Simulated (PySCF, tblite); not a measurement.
**C5H12OSeSi: geometry, infrared bands and NMR shifts**

What infrared bands and NMR shifts should C5H12OSeSi (`CCC/C=C/O[SiH2][SeH]`) show?

Computed with tblite 0.8.0 and PySCF 2.14.0, with density-fitted response routines of our own, on a single molecule in the gas phase. Atoms count from 0, in the outputs and in this text.

**1. The starting structure**

20 atoms, charge 0, multiplicity 1; geometry from: force field or distance geometry start.

Bonds of the start (Å): C0–C1 1.50, C1–C2 1.51, C2–C3 1.46, C3–C4 1.33, C4–O5 1.38, O5–Si6 1.73, Si6–Se7 2.26, C0–H8 1.13, C0–H9 1.11, C0–H10 1.11, C1–H11 1.10, C1–H12 1.10, C2–H13 1.10, C2–H14 1.12, C3–H15 1.10, C4–H16 1.09, Si6–H17 1.47, Si6–H18 1.48, Se7–H19 1.53.

**2. Geometry optimisation with GFN2-xTB**

The job: settings as JSON, then the geometry in Å.

```
{"job": {"kind": "relax", "xc": "GFN2-xTB", "basis": "xTB"}, "charge": 0, "multiplicity": 1}
C     -3.030700     0.898500    -0.368500
C     -1.649800     0.345600    -0.570000
C     -1.348100    -0.521100     0.634100
C     -0.026600    -1.146900     0.607000
C      0.744200    -0.887100    -0.442000
O      2.011000    -1.431200    -0.570300
Si     3.474900    -0.513800    -0.464800
Se     3.169200     1.706100    -0.791900
H     -3.268200     0.787700     0.726100
H     -3.812300     0.302600    -0.893100
H     -3.099900     1.984900    -0.588900
H     -0.943600     1.181300    -0.674700
H     -1.707700    -0.311000    -1.449900
H     -2.181800    -1.234000     0.759500
H     -1.383400     0.148700     1.530100
H      0.332500    -1.803700     1.414700
H      0.407100    -0.235200    -1.244700
H      4.365900    -1.022500    -1.519800
H      4.082900    -0.835200     0.841400
H      3.859200     2.597100     0.243400
```

Run with:

```console
> OMP_NUM_THREADS=1 python probes_run.py task.json out
```

This one command runs all jobs of the session in turn.

Log:

```text
step      E/eV     max force
  0    -702.50517    2.323
  1    -702.79110    1.584
  2    -702.94015    1.191
  3    -702.98950    0.741
  4    -703.05343    0.814
  5    -703.09924    0.581
  6    -703.16232    0.476
  7    -703.19258    0.394
  8    -703.21674    0.353
  9    -703.23856    0.312
 10    -703.25947    0.277
 11    -703.27645    0.273
 12    -703.28947    0.207
 13    -703.30053    0.244
 14    -703.31037    0.198
 15    -703.31716    0.185
 16    -703.32125    0.159
 17    -703.32418    0.121
 18    -703.32691    0.128
 19    -703.32973    0.130
 20    -703.33254    0.131
 21    -703.33547    0.127
 22    -703.33859    0.121
 23    -703.34193    0.139
 24    -703.34571    0.174
 25    -703.35017    0.181
 26    -703.35550    0.157
 27    -703.36189    0.197
 28    -703.36933    0.211
 29    -703.37778    0.262
 30    -703.38719    0.244
 31    -703.39703    0.219
 32    -703.40622    0.220
 33    -703.41131    0.288
 34    -703.41551    0.468
 35    -703.42461    0.175
 36    -703.42976    0.118
 37    -703.43855    0.146
 38    -703.44112    0.144
 39    -703.44483    0.157
 40    -703.44730    0.145
 41    -703.44963    0.113
 42    -703.45125    0.079
 43    -703.45272    0.075
 44    -703.45386    0.060
 45    -703.45462    0.056
 46    -703.45505    0.037
 47    -703.45541    0.040
 48    -703.45583    0.042
 49    -703.45626    0.050
 50    -703.45660    0.042
 51    -703.45686    0.040
 52    -703.45709    0.032
 53    -703.45732    0.037
 54    -703.45755    0.034
 55    -703.45778    0.033
 56    -703.45804    0.040
 57    -703.45833    0.037
 58    -703.45860    0.033
 59    -703.45879    0.029
 60    -703.45895    0.032
 61    -703.45918    0.042
 62    -703.45953    0.046
 63    -703.45997    0.046
 64    -703.46039    0.040
 65    -703.46071    0.039
 66    -703.46097    0.035
 67    -703.46124    0.037
 68    -703.46154    0.043
 69    -703.46180    0.039
 70    -703.46203    0.033
 71    -703.46223    0.032
 72    -703.46244    0.032
 73    -703.46266    0.036
 74    -703.46286    0.032
 75    -703.46304    0.033
 76    -703.46323    0.047
 77    -703.46348    0.051
 78    -703.46382    0.041
 79    -703.46426    0.060
 80    -703.46484    0.065
 81    -703.46562    0.078
 82    -703.46659    0.067
 83    -703.46754    0.077
 84    -703.46832    0.081
 85    -703.46894    0.077
 86    -703.46961    0.062
 87    -703.47055    0.057
 88    -703.47149    0.079
 89    -703.47242    0.061
 90    -703.47299    0.046
 91    -703.47350    0.049
 92    -703.47388    0.071
 93    -703.47431    0.055
 94    -703.47473    0.038
 95    -703.47510    0.027
 96    -703.47523    0.023
 97    -703.47549    0.033
 98    -703.47570    0.040
 99    -703.47608    0.063
100    -703.47656    0.069
101    -703.47713    0.046
102    -703.47758    0.050
103    -703.47791    0.075
104    -703.47822    0.046
105    -703.47860    0.052
106    -703.47917    0.054
107    -703.47974    0.060
108    -703.48053    0.072
109    -703.48154    0.073
110    -703.48229    0.065
111    -703.48320    0.059
112    -703.48380    0.092
113    -703.48452    0.058
114    -703.48519    0.055
115    -703.48648    0.058
116    -703.48733    0.070
117    -703.48863    0.085
118    -703.48981    0.074
119    -703.49081    0.073
120    -703.49130    0.097
121    -703.49223    0.053
122    -703.49304    0.056
123    -703.49379    0.070
124    -703.49453    0.063
125    -703.49544    0.065
126    -703.49632    0.050
127    -703.49699    0.049
128    -703.49741    0.046
129    -703.49777    0.046
130    -703.49820    0.047
131    -703.49871    0.046
132    -703.49928    0.052
133    -703.49979    0.045
134    -703.50020    0.053
135    -703.50070    0.077
136    -703.50119    0.064
137    -703.50172    0.050
138    -703.50222    0.051
139    -703.50270    0.047
140    -703.50308    0.050
141    -703.50332    0.031
142    -703.50345    0.025
143    -703.50356    0.024
144    -703.50373    0.035
145    -703.50400    0.046
146    -703.50436    0.043
147    -703.50470    0.033
148    -703.50496    0.035
149    -703.50520    0.043
150    -703.50545    0.054
151    -703.50574    0.049
152    -703.50606    0.044
153    -703.50626    0.042
154    -703.50641    0.037
155    -703.50656    0.030
156    -703.50670    0.021
157    -703.50685    0.020
158    -703.50700    0.021
159    -703.50715    0.024
160    -703.50731    0.025
161    -703.50749    0.025
162    -703.50768    0.023
163    -703.50785    0.023
164    -703.50797    0.025
165    -703.50807    0.023
166    -703.50816    0.018
167    -703.50825    0.017
168    -703.50833    0.017
169    -703.50837    0.014
170    -703.50842    0.012
171    -703.50847    0.010
172    -703.50849    0.012
173    -703.50851    0.014
174    -703.50852    0.014
175    -703.50855    0.012
176    -703.50858    0.013
177    -703.50861    0.012
178    -703.50865    0.013
179    -703.50872    0.018
180    -703.50882    0.019
181    -703.50893    0.020
182    -703.50903    0.022
183    -703.50912    0.023
184    -703.50923    0.021
185    -703.50934    0.021
186    -703.50944    0.026
187    -703.50954    0.029
188    -703.50965    0.028
189    -703.50979    0.024
190    -703.50994    0.025
191    -703.51011    0.028
192    -703.51030    0.027
193    -703.51053    0.027
194    -703.51071    0.020
195    -703.51083    0.019
196    -703.51089    0.020
197    -703.51094    0.013
198    -703.51098    0.012
199    -703.51101    0.011
200    -703.51104    0.010
201    -703.51106    0.010
202    -703.51108    0.010
203    -703.51111    0.010
204    -703.51113    0.011
205    -703.51116    0.009
```

Relaxation path: (not every step is listed)

| step | energy from step 0 (eV) | largest force (eV/Å) |
| --- | --- | --- |
| 0 | 0.0000 | 2.3226 |
| 1 | -0.2859 | 1.5836 |
| 2 | -0.4350 | 1.1908 |
| 3 | -0.4843 | 0.7410 |
| 4 | -0.5483 | 0.8136 |
| 5 | -0.5941 | 0.5808 |
| 6 | -0.6572 | 0.4759 |
| 7 | -0.6874 | 0.3945 |
| 8 | -0.7116 | 0.3531 |
| 27 | -0.8567 | 0.1969 |
| 46 | -0.9499 | 0.0367 |
| 65 | -0.9555 | 0.0394 |
| 84 | -0.9631 | 0.0810 |
| 103 | -0.9727 | 0.0750 |
| 122 | -0.9879 | 0.0563 |
| 141 | -0.9982 | 0.0315 |
| 160 | -1.0021 | 0.0255 |
| 179 | -1.0036 | 0.0179 |
| 198 | -1.0058 | 0.0119 |
| 200 | -1.0059 | 0.0105 |
| 201 | -1.0059 | 0.0105 |
| 202 | -1.0059 | 0.0104 |
| 203 | -1.0059 | 0.0102 |
| 204 | -1.0060 | 0.0115 |
| 205 | -1.0060 | 0.0095 |

Distances of close pairs at the start and the end, largest changes first:

```csv
bond,before (Å),after (Å),change (Å)
O5–Si6,1.731,1.612,-0.119
Se7–H19,1.530,1.429,-0.101
C0–H8,1.126,1.088,-0.038
C2–C3,1.462,1.496,+0.034
Si6–Se7,2.265,2.294,+0.029
C0–H9,1.114,1.088,-0.026
C4–O5,1.385,1.359,-0.025
Si6–H18,1.476,1.452,-0.024
```

The next job starts from the end point, and lists it.

**3. Infrared spectrum with GFN2-xTB**

The job: settings as JSON, then the geometry in Å.

```
{"job": {"kind": "ir", "xc": "GFN2-xTB", "basis": "xTB"}, "charge": 0, "multiplicity": 1}
C     -3.255145     0.859126    -0.435384
C     -1.769906     0.530570    -0.336605
C     -1.539388    -0.731629     0.489073
C     -0.114333    -1.174035     0.596032
C      0.936283    -0.537381     0.109104
O      2.199784    -1.014474     0.262092
Si     3.606995    -0.494319    -0.326329
Se     3.348657     1.718744    -0.870855
H     -3.676177     1.035978     0.552094
H     -3.797607     0.036249    -0.896516
H     -3.408855     1.750469    -1.038713
H     -1.242140     1.368715     0.121894
H     -1.366095     0.385069    -1.340373
H     -2.117114    -1.553937     0.054614
H     -1.928012    -0.575348     1.500903
H      0.049709    -2.104375     1.123615
H      0.866120     0.401613    -0.429383
H      3.947732    -1.212406    -1.550294
H      4.533883    -0.641968     0.781441
H      4.720461     1.964017    -1.188839
```

Log:

```text
mode    cm-1     km/mol
  1      24.5      1.83
  2      37.2      1.75
  3      59.4      5.52
  4     100.2      2.57
  5     119.8      0.57
  6     131.4      1.01
  7     161.4     14.03
  8     234.5      0.26
  9     239.4      0.78
 10     273.6      0.35
 11     310.2      1.83
 12     358.3     23.28
 13     380.8     30.78
 14     493.1     48.63
 15     562.2     12.30
 16     579.8     22.27
 17     588.2     33.49
 18     697.8    514.74
 19     719.5     21.67
 20     767.5    200.46
 21     786.7      8.49
 22     875.5    163.53
 23     897.7      1.49
 24     913.5     14.48
 25     989.2     14.08
 26    1038.0     11.78
 27    1091.1      0.04
 28    1096.4      0.51
 29    1145.1      0.69
 30    1194.5    498.89
 31    1235.3      1.39
 32    1252.1     64.70
 33    1272.4      0.07
 34    1293.2      3.28
 35    1318.6      3.65
 36    1370.8      1.22
 37    1416.6      1.56
 38    1470.9      0.96
 39    1501.1      0.33
 40    1504.9      3.03
 41    1506.2      1.59
 42    1731.1     52.60
 43    2132.0    358.72
 44    2275.9    257.52
 45    2347.2    218.43
 46    2926.7     24.41
 47    2952.2     33.70
 48    2979.5     42.52
 49    2990.1     27.64
 50    3009.4     41.89
 51    3029.3     56.20
 52    3033.2     45.68
 53    3041.7     31.88
 54    3067.0     37.00
```

Which atoms move in the most intense modes:

```
cm⁻¹  km/mol                       atoms
 698   514.7          H17 54 %, H18 36 %
 768   200.5          H18 46 %, H17 45 %
 876   163.5  O5 34 %, Si6 25 %, C4 22 %
1194   498.9            O5 51 %, C4 29 %
1252    64.7  H15 56 %, C3 12 %, C4 12 %
2132   358.7                    H19 99 %
2276   257.5                    H17 96 %
2347   218.4                    H18 96 %
```

**4. Shielding tensors: PBE0/pcSseg-1**

Same as in step 3 but for these lines:

```diff
@@ -1,2 +1,2 @@
-{"job": {"kind": "ir", "xc": "GFN2-xTB", "basis": "xTB"}, "charge": 0, "multiplicity": 1}
+{"job": {"kind": "nmr", "xc": "PBE0", "basis": "pcSseg-1"}, "charge": 0, "multiplicity": 1}
 C     -3.255145     0.859126    -0.435384
```

With the program's defaults for keys left out, this is: GIAO PBE0/pcSseg-1 NMR shielding, non-relativistic, gas phase.

Log:

```text
coarse grid: 74488 points
cycle   1  E = -2962.9219682037  dE = -9.177e-02  |g| = 9.306e-01  |ddm| = 4.095e+00
cycle   2  E = -2962.8390865487  dE =  8.288e-02  |g| = 1.023e+00  |ddm| = 1.427e+00
cycle   3  E = -2963.0160924680  dE = -1.770e-01  |g| = 2.516e-01  |ddm| = 1.053e+00
cycle   4  E = -2963.0256109196  dE = -9.518e-03  |g| = 6.911e-02  |ddm| = 2.134e-01
cycle   5  E = -2963.0265769289  dE = -9.660e-04  |g| = 2.685e-02  |ddm| = 7.815e-02
cycle   6  E = -2963.0267434613  dE = -1.665e-04  |g| = 6.500e-03  |ddm| = 2.614e-02
cycle   7  E = -2963.0267534657  dE = -1.000e-05  |g| = 1.229e-03  |ddm| = 5.949e-03
cycle   8  E = -2963.0267537338  dE = -2.681e-07  |g| = 2.831e-04  |ddm| = 1.042e-03
final grid: 156712 points
cycle   9  E = -2963.0268209701  dE = -4.386e-08  |g| = 3.141e-04  |ddm| = 1.805e-03
cycle  10  E = -2963.0268209635  dE =  6.650e-09  |g| = 3.663e-04  |ddm| = 5.398e-04
cycle  11  E = -2963.0268209881  dE = -2.463e-08  |g| = 4.880e-05  |ddm| = 2.876e-04
cycle  12  E = -2963.0268209886  dE = -5.216e-10  |g| = 8.569e-06  |ddm| = 4.737e-05
converged SCF energy = -2963.0268209886

GIAO shielding tensors (ppm)
atom      isotropic    diamagn.    paramagn.     s11        s22        s33       span
  0 C      169.908     243.786     -73.878    158.074    163.525    188.125     30.051
  1 C      164.329     249.221     -84.892    159.615    164.466    168.906      9.291
  2 C      152.562     250.349     -97.787    142.314    145.143    170.228     27.914
  3 C       66.776     254.908    -188.132    -31.162     81.459    150.032    181.194
  4 C       43.676     258.614    -214.938    -53.320     79.246    105.101    158.420
  5 O      242.860     395.376    -152.516    157.703    252.100    318.777    161.074
  6 Si     360.325     878.654    -518.329    326.765    348.772    405.438     78.673
  7 Se    2254.574    3003.257    -748.683   1998.705   2099.948   2665.069    666.363
  8 H       30.710      27.939       2.771     26.559     28.616     36.956     10.397
  9 H       30.765      27.892       2.873     26.578     28.733     36.984     10.406
 10 H       30.397      27.450       2.947     25.499     28.101     37.592     12.093
 11 H       30.321      33.999      -3.679     25.012     30.593     35.358     10.346
 12 H       30.402      33.771      -3.370     25.264     30.793     35.148      9.884
 13 H       29.688      31.686      -1.998     24.787     29.499     34.777      9.990
 14 H       29.552      31.780      -2.228     24.926     29.139     34.591      9.665
 15 H       25.962      32.193      -6.230     22.947     25.747     29.192      6.245
 16 H       25.604      36.786     -11.182     19.076     22.332     35.404     16.328
 17 H       25.584      27.584      -2.000     21.138     24.104     31.511     10.373
 18 H       25.864      27.406      -1.542     21.361     24.309     31.922     10.561
 19 H       32.041      29.052       2.989     22.348     24.886     48.889     26.541
```

Wall time 35 s (1 thread of Intel Xeon 6975P-C, shared host); peak memory 0.96 GiB.

The references, computed at this level on geometries of the same kind, shield at (ppm): 1H TMS 31.72, 13C TMS 186.9, 29Si TMS 349.2, 17O H2O 336.1, 77Se Me2Se 1758. Their shielding less the atom's gives the shift. The references are single molecules in the gas phase, so shifts against H2O, NH3, PH3, H3PO4 or CFCl3 are not on the usual liquid scales and can be off by tens of ppm. Atoms listed in one row are averaged.

```csv
atoms,environment,σ (ppm),δ (ppm)
C4,alkene carbon bearing oxygen,43.7,143.2
C3,β carbon of an enol-ether or enamine type C=C,66.8,120.1
C2,allylic sp3 CH2,152.6,34.4
C1,sp3 CH2,164.3,22.6
C0,methyl carbon,169.9,17.0
H16,hydrogen on an alkene carbon bearing oxygen,25.60,6.11
"H17, H18","hydrogen on a silicon bonded to O, Se",25.72,5.99
H15,hydrogen on a β carbon of an enol-ether or enamine type C=C,25.96,5.75
"H13, H14",hydrogen on an allylic sp3 CH2,29.62,2.10
"H11, H12",hydrogen on an sp3 CH2,30.36,1.36
"H8, H9, H10",hydrogen on a methyl carbon,30.62,1.09
H19,hydrogen on a selenium bonded to Si,32.04,-0.32
O5,"oxygen bonded to C, Si",242.9,93.2
Si6,"silicon bonded to O, Se, 2 H",360.3,-11.2
Se7,"selenium bonded to Si, H",2255,-496
```

The run also stored atomic charges by several schemes (e):

```csv
atoms,Mulliken,IAO,Hirshfeld,ESP fit
C0,-0.24,-0.41,-0.12,-0.52
C1,-0.33,-0.25,-0.06,0.22
C2,-0.18,-0.25,-0.06,-0.07
C3,-0.22,-0.19,-0.07,-0.30
C4,0.16,0.03,0.01,-0.04
O5,-0.59,-0.59,-0.20,-0.19
Si6,0.86,0.92,0.37,0.29
Se7,-0.47,-0.27,-0.11,-0.38
```

Mayer bond orders: C0–C1 1.06, C1–C2 1.05, C2–C3 1.06, C3–C4 1.88, C4–O5 0.91, O5–Si6 0.98, Si6–Se7 0.93.

**5. What came out**

| quantity | value |
| --- | --- |
| strongest single infrared mode (GFN2-xTB) | 698 cm⁻¹, 515 km/mol |
| zero-point energy (GFN2-xTB) | 96.5 kcal/mol |
| 13C shifts against TMS (PBE0/pcSseg-1) | 143.2, 120.1, 34.4, 22.6, 17.0 ppm |
| 1H shifts against TMS (PBE0/pcSseg-1, means over atoms taken as alike) | 6.11, 5.99, 5.75, 2.10, 1.36, 1.09, -0.32 ppm |
| 17O shifts against H2O (PBE0/pcSseg-1) | 93.2 ppm |
| 29Si shifts against TMS (PBE0/pcSseg-1) | -11.2 ppm |
| 77Se shifts against Me2Se (PBE0/pcSseg-1) | -496 ppm |

In words: Over 205 steps the energy fell by 1.006 eV; of the close pairs, O5–Si6 changed most, 1.731 to 1.612 Å. No mode is imaginary among the 54: a minimum at this level. The strongest single mode, at 698 cm⁻¹, moves mainly H17 and H18. Unscaled tight-binding wavenumbers are off by several per cent, some by more. Its intensities can rank the bands wrongly. The most deshielded carbon is C4 (alkene carbon bearing oxygen), at 143.2 ppm: an sp2 carbon further deshielded by the attached heteroatom. H16 (hydrogen on an alkene carbon bearing oxygen) lies farthest downfield among hydrogen, at 6.11 ppm; attached to an sp2 carbon and in the plane of the double bond. At PBE0/pcSseg-1: The largest span, 666 ppm, is at Se7, where the paramagnetic term is -749 ppm. Spin-orbit coupling is left out, which matters for shieldings and couplings at and beside the heavy atoms.
